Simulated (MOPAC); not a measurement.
# Si3NH7Cl (SMILES [SiH2]N([SiH3])[SiH2]Cl) at MNDOD

Aim: the adiabatic ionisation energy of Si3NH7Cl at MNDOD, from 2 runs. 

The calculation is run with MOPAC 23.2.5.

11 further runs of the same task are left out: 11 set aside as unsound or not needed.

## (1) The molecule

Si3NH7Cl has 12 atoms, charge 0, and is taken as a doublet. SMILES: `[SiH2]N([SiH3])[SiH2]Cl`. All atoms were displaced at random from a relaxed shape. The run starts from this shape.

Bond lengths: Si1–N2 1.746 Å, N2–Si3 1.741 Å, N2–Si4 1.729 Å, Si4–Cl5 2.047 Å, Si1–H6 1.498 Å, Si1–H7 1.489 Å, Si3–H8 1.502 Å, Si3–H9 1.472 Å, Si3–H10 1.478 Å, Si4–H11 1.467 Å, Si4–H12 1.497 Å. Some angles: Si1–N2–Si3 118.4°, Si1–N2–Si4 120.8°, Si3–N2–Si4 120.4°, N2–Si4–Cl5 110.8°, N2–Si1–H6 107.2°, N2–Si1–H7 111.4°, N2–Si3–H8 107.1°, N2–Si3–H9 111.4°, N2–Si3–H10 109.4°, N2–Si4–H11 111.0°.

## (2) A geometry optimisation at MNDOD

File input.mop:

```
MNDOD UHF GNORM=0.02 PRECISE CYCLES=300 DISP MULLIK EF AUX(PRECISION=9) THREADS=1
MNDOD optimise

Si    -1.188784    -0.313620    -1.495695
N     -0.114130     0.001517    -0.156275
Si     0.047175    -1.214361     1.079967
Si     0.906417     1.396605    -0.150012
Cl     2.810937     0.907978    -0.719552
H     -2.075758    -1.452224    -1.094512
H     -1.994606     0.890180    -1.840280
H      1.172760    -0.784619     1.977444
H      0.319077    -2.539064     0.497902
H     -1.198031    -1.275329     1.874610
H      0.989716     1.982540     1.192748
H      0.359640     2.355813    -1.161654
```

On the command line:

```console
$ mopac input.mop
```

input.out (excerpt; [...] marks lines left out):

```text
MOPAC v23.2.5
MNDOD CALCULATION RESULTS
[...]
 *  GNORM      - EXIT WHEN GRADIENT NORM DROPS BELOW 0.020
[...]
           Empirical Formula: H7 N Si3 Cl  =    12 atoms
      MOLECULAR POINT GROUP   :   C1
[...]
 CYCLE:     1 TIME:   0.020 TIME LEFT:  2.00D  GRAD.:   154.949 HEAT: -28.40190
[...]
 CYCLE:   110 TIME:   0.008 TIME LEFT:  2.00D  GRAD.:     0.010 HEAT: -42.05084
[...]
     SCF FIELD WAS ACHIEVED
[...]
                              SUM =        -42.05084 KCAL/MOL = FINAL HEAT OF FORMATION
          TOTAL ENERGY            =       -832.54035 EV
          ELECTRONIC ENERGY       =      -2840.05842 EV
          CORE-CORE REPULSION     =       2007.51807 EV
          COSMO AREA              =        177.51 SQUARE ANGSTROMS
          COSMO VOLUME            =        188.57 CUBIC ANGSTROMS
          GRADIENT NORM           =          0.00957          =       0.00276 PER ATOM
          IONIZATION POTENTIAL    =          8.936808 EV
          ALPHA SOMO LUMO (EV)    =         -8.937  0.249
          BETA  SOMO LUMO (EV)    =        -12.154 -0.545
          NO. OF ALPHA ELECTRONS  =         16
          NO. OF BETA  ELECTRONS  =         15
          MOLECULAR WEIGHT        =        140.7715         POINT GROUP:  C1
[...]
                             CARTESIAN COORDINATES
   1   Si       -1.022711186    -0.458264711    -1.584036813
   2    N       -0.046172082    -0.093281732    -0.111316830
   3   Si       -0.116680579    -1.271040367     1.257483139
   4   Si        0.939320618     1.394750009    -0.012220766
   5   Cl        2.730643978     1.171873699    -1.046893664
   6    H       -2.252541276    -1.078795673    -1.233145114
   7    H       -1.251380879     0.716224527    -2.349124417
   8    H        1.139470969    -1.315607851     1.907502036
   9    H       -0.438213533    -2.550472728     0.741971830
  10    H       -1.102515117    -0.894308783     2.199539377
  11    H        1.255706527     1.664969118     1.343819949
  12    H        0.259745981     2.496090292    -0.588583165
[...]
              NET ATOMIC CHARGES AND DIPOLE CONTRIBUTIONS
  ATOM NO.   TYPE          CHARGE      No. of ELECS.   s-Pop       p-Pop       d-Pop
    1         Si           0.819034        3.1810     1.19317     1.75371     0.23409
    2          N          -0.859861        5.8599     1.56416     4.29570
    3         Si           1.186933        2.8131     0.95784     1.58365     0.27157
    4         Si           0.987748        3.0123     0.96528     1.65844     0.38854
    5         Cl          -0.231486        7.2315     1.95086     5.25917     0.02146
    6          H          -0.265219        1.2652     1.26522
    7          H          -0.262331        1.2623     1.26233
    8          H          -0.290532        1.2905     1.29053
    9          H          -0.290029        1.2900     1.29003
   10          H          -0.294688        1.2947     1.29469
   11          H          -0.251658        1.2517     1.25166
   12          H          -0.247913        1.2479     1.24791
 DIPOLE           X         Y         Z       TOTAL
 POINT-CHG.     0.123    -1.208    -0.698     1.401
 HYBRID        -0.596     0.570     0.451     0.940
 SUM           -0.474    -0.638    -0.247     0.832
[...]
                    (S**2)  =    0.751017
[...]
 * JOB ENDED NORMALLY *
[...]
```

Run time: 1.7 s. Hardware: 1 thread of Arm Neoverse V1, shared host.

Step by step:

```csv
step,energy from the first frame kept (eV),largest force (eV/Å)
0,0.0000,3.5321
5,-0.5550,0.4428
10,-0.5768,0.0910
15,-0.5815,0.0616
20,-0.5835,0.0351
25,-0.5838,0.0104
30,-0.5842,0.0136
35,-0.5848,0.0378
40,-0.5866,0.0340
45,-0.5881,0.0250
50,-0.5887,0.0144
55,-0.5889,0.0241
60,-0.5891,0.0230
65,-0.5899,0.0158
70,-0.5905,0.0202
75,-0.5917,0.0300
80,-0.5918,0.0060
85,-0.5918,0.0108
90,-0.5918,0.0028
95,-0.5918,0.0028
100,-0.5918,0.0148
105,-0.5919,0.0010
109,-0.5919,0.0002
```

After the run. Bond lengths: Si1–N2 1.804 Å, N2–Si3 1.807 Å, N2–Si4 1.788 Å, Si4–Cl5 2.081 Å, Si1–H6 1.422 Å, Si1–H7 1.420 Å, Si3–H8 1.415 Å, Si3–H9 1.416 Å, Si3–H10 1.415 Å, Si4–H11 1.418 Å, Si4–H12 1.417 Å. Some angles: Si1–N2–Si3 117.7°, Si1–N2–Si4 120.8°, Si3–N2–Si4 121.5°, N2–Si4–Cl5 111.0°, N2–Si1–H6 110.8°, N2–Si1–H7 111.1°, N2–Si3–H8 109.5°, N2–Si3–H9 108.8°, N2–Si3–H10 111.0°, N2–Si4–H11 109.5°.

## (3) The singlet cation: a structure relaxation at MNDOD

File calc.mop:

```
disp cycles=300 gnorm=0.05 charge=1 mndod aux(precision=9) threads=1
ClH7NSi3 optimise

Si    -1.022711 +1    -0.458265 +1    -1.584037 +1
N     -0.046172 +1    -0.093282 +1    -0.111317 +1
Si    -0.116681 +1    -1.271040 +1     1.257483 +1
Si     0.939321 +1     1.394750 +1    -0.012221 +1
Cl     2.730644 +1     1.171874 +1    -1.046894 +1
H     -2.252541 +1    -1.078796 +1    -1.233145 +1
H     -1.251381 +1     0.716225 +1    -2.349124 +1
H      1.139471 +1    -1.315608 +1     1.907502 +1
H     -0.438214 +1    -2.550473 +1     0.741972 +1
H     -1.102515 +1    -0.894309 +1     2.199539 +1
H      1.255707 +1     1.664969 +1     1.343820 +1
H      0.259746 +1     2.496090 +1    -0.588583 +1
```

On the command line:

```console
$ mopac calc.mop
```

calc.out (excerpt; [...] marks lines left out):

```text
MOPAC v23.2.5
MNDOD CALCULATION RESULTS
[...]
 *  GNORM      - EXIT WHEN GRADIENT NORM DROPS BELOW 0.050
[...]
           Empirical Formula: H7 N Si3 Cl  =    12 atoms
      MOLECULAR POINT GROUP   :   C1
[...]
 CYCLE:     1 TIME:   0.012 TIME LEFT:  2.00D  GRAD.:   167.546 HEAT:  155.4651
[...]
 CYCLE:    72 TIME:   0.008 TIME LEFT:  2.00D  GRAD.:     0.048 HEAT:  127.3080
[...]
     SCF FIELD WAS ACHIEVED
[...]
                              SUM =        127.30797 KCAL/MOL = FINAL HEAT OF FORMATION
          TOTAL ENERGY            =       -825.19640 EV
          ELECTRONIC ENERGY       =      -2837.89826 EV
          CORE-CORE REPULSION     =       2012.70186 EV
          COSMO AREA              =        177.61 SQUARE ANGSTROMS
          COSMO VOLUME            =        189.28 CUBIC ANGSTROMS
          GRADIENT NORM           =          0.04809          =       0.01388 PER ATOM
          IONIZATION POTENTIAL    =         16.255791 EV
          HOMO LUMO ENERGIES (EV) =        -16.256 -5.763
          NO. OF FILLED LEVELS    =         15
          MOLECULAR WEIGHT        =        140.7715         POINT GROUP:  C1
[...]
              NET ATOMIC CHARGES AND DIPOLE CONTRIBUTIONS
  ATOM NO.   TYPE          CHARGE      No. of ELECS.   s-Pop       p-Pop       d-Pop
    1         Si           1.418301        2.5817     0.98870     1.35220     0.24081
    2          N          -0.891275        5.8913     1.58267     4.30861
    3         Si           1.246619        2.7534     0.97880     1.53590     0.23868
    4         Si           0.974909        3.0251     0.98810     1.66571     0.37128
    5         Cl          -0.106461        7.1065     1.95068     5.13289     0.02290
    6          H          -0.207878        1.2079     1.20788
    7          H          -0.208182        1.2082     1.20818
    8          H          -0.251582        1.2516     1.25158
    9          H          -0.274763        1.2748     1.27476
   10          H          -0.260318        1.2603     1.26032
   11          H          -0.208277        1.2083     1.20828
   12          H          -0.231093        1.2311     1.23109
 DIPOLE           X         Y         Z       TOTAL
 POINT-CHG.    -5.501    -2.071    -2.259     6.297
 HYBRID        -0.383    -0.056    -0.240     0.455
 SUM           -5.884    -2.127    -2.499     6.737
[...]
 * JOB ENDED NORMALLY *
[...]
```

It took 0.52 s on 1 thread of Arm Neoverse V1, shared host.

Step by step:

```csv
step,energy from the first frame kept (eV),largest force (eV/Å)
0,0.0000,4.3621
3,-0.7541,3.1574
6,-1.1285,1.2717
9,-1.1918,0.2175
12,-1.2001,0.1166
15,-1.2091,0.1044
18,-1.2141,0.0552
21,-1.2153,0.0278
24,-1.2161,0.0360
27,-1.2171,0.0276
30,-1.2178,0.0168
33,-1.2184,0.0307
36,-1.2196,0.0299
39,-1.2200,0.0159
42,-1.2201,0.0183
45,-1.2204,0.0123
48,-1.2205,0.0145
51,-1.2208,0.0086
54,-1.2208,0.0063
57,-1.2209,0.0069
60,-1.2209,0.0080
63,-1.2209,0.0182
66,-1.2207,0.0139
69,-1.2209,0.0143
71,-1.2210,0.0011
```

After the run. Bond lengths: Si1–N2 1.686 Å, N2–Si3 1.888 Å, N2–Si4 1.877 Å, Si4–Cl5 2.041 Å, Si1–H6 1.384 Å, Si1–H7 1.384 Å, Si3–H8 1.402 Å, Si3–H9 1.408 Å, Si3–H10 1.403 Å, Si4–H11 1.410 Å, Si4–H12 1.413 Å. Some angles: Si1–N2–Si3 122.3°, Si1–N2–Si4 122.8°, Si3–N2–Si4 114.8°, N2–Si4–Cl5 109.1°, N2–Si1–H6 121.2°, N2–Si1–H7 121.5°, N2–Si3–H8 105.9°, N2–Si3–H9 103.6°, N2–Si3–H10 106.5°, N2–Si4–H11 105.2°.

## (4) Summary of results

Level: MNDOD.

| quantity | value |
| --- | --- |
| run 1, MNDOD: total energy at the end | -30.59529 Eh |
| run 1, MNDOD: dipole moment | 0.83 D |
| run 1, MNDOD: HOMO energy (over α and β) | -8.94 eV |
| run 1, MNDOD: LUMO energy (over α and β) | -0.55 eV |
| run 1, MNDOD: heat of formation | -42.1 kcal/mol |
| run 1, MNDOD: ⟨S²⟩ | 0.751 |
| singlet cation: total energy at the end | -30.32541 Eh |
| singlet cation: HOMO energy | -16.26 eV |
| singlet cation: LUMO energy | -5.76 eV |
| singlet cation: HOMO–LUMO gap | 10.49 eV |
| singlet cation: heat of formation | 127.3 kcal/mol |
| adiabatic ionisation energy (to the singlet cation, no zero-point term) | 7.344 eV |

In words: The adiabatic ionisation energy (to the singlet cation, no zero-point term) is 7.34 eV (709 kJ/mol). The optimisation (run 1, MNDOD) took 109 steps and changed the energy by -0.592 eV. Mulliken charges (run 1, MNDOD) run from -1.45 on N2 to +2.04 on Si3. The optimisation (singlet cation) took 71 steps and changed the energy by -1.221 eV.
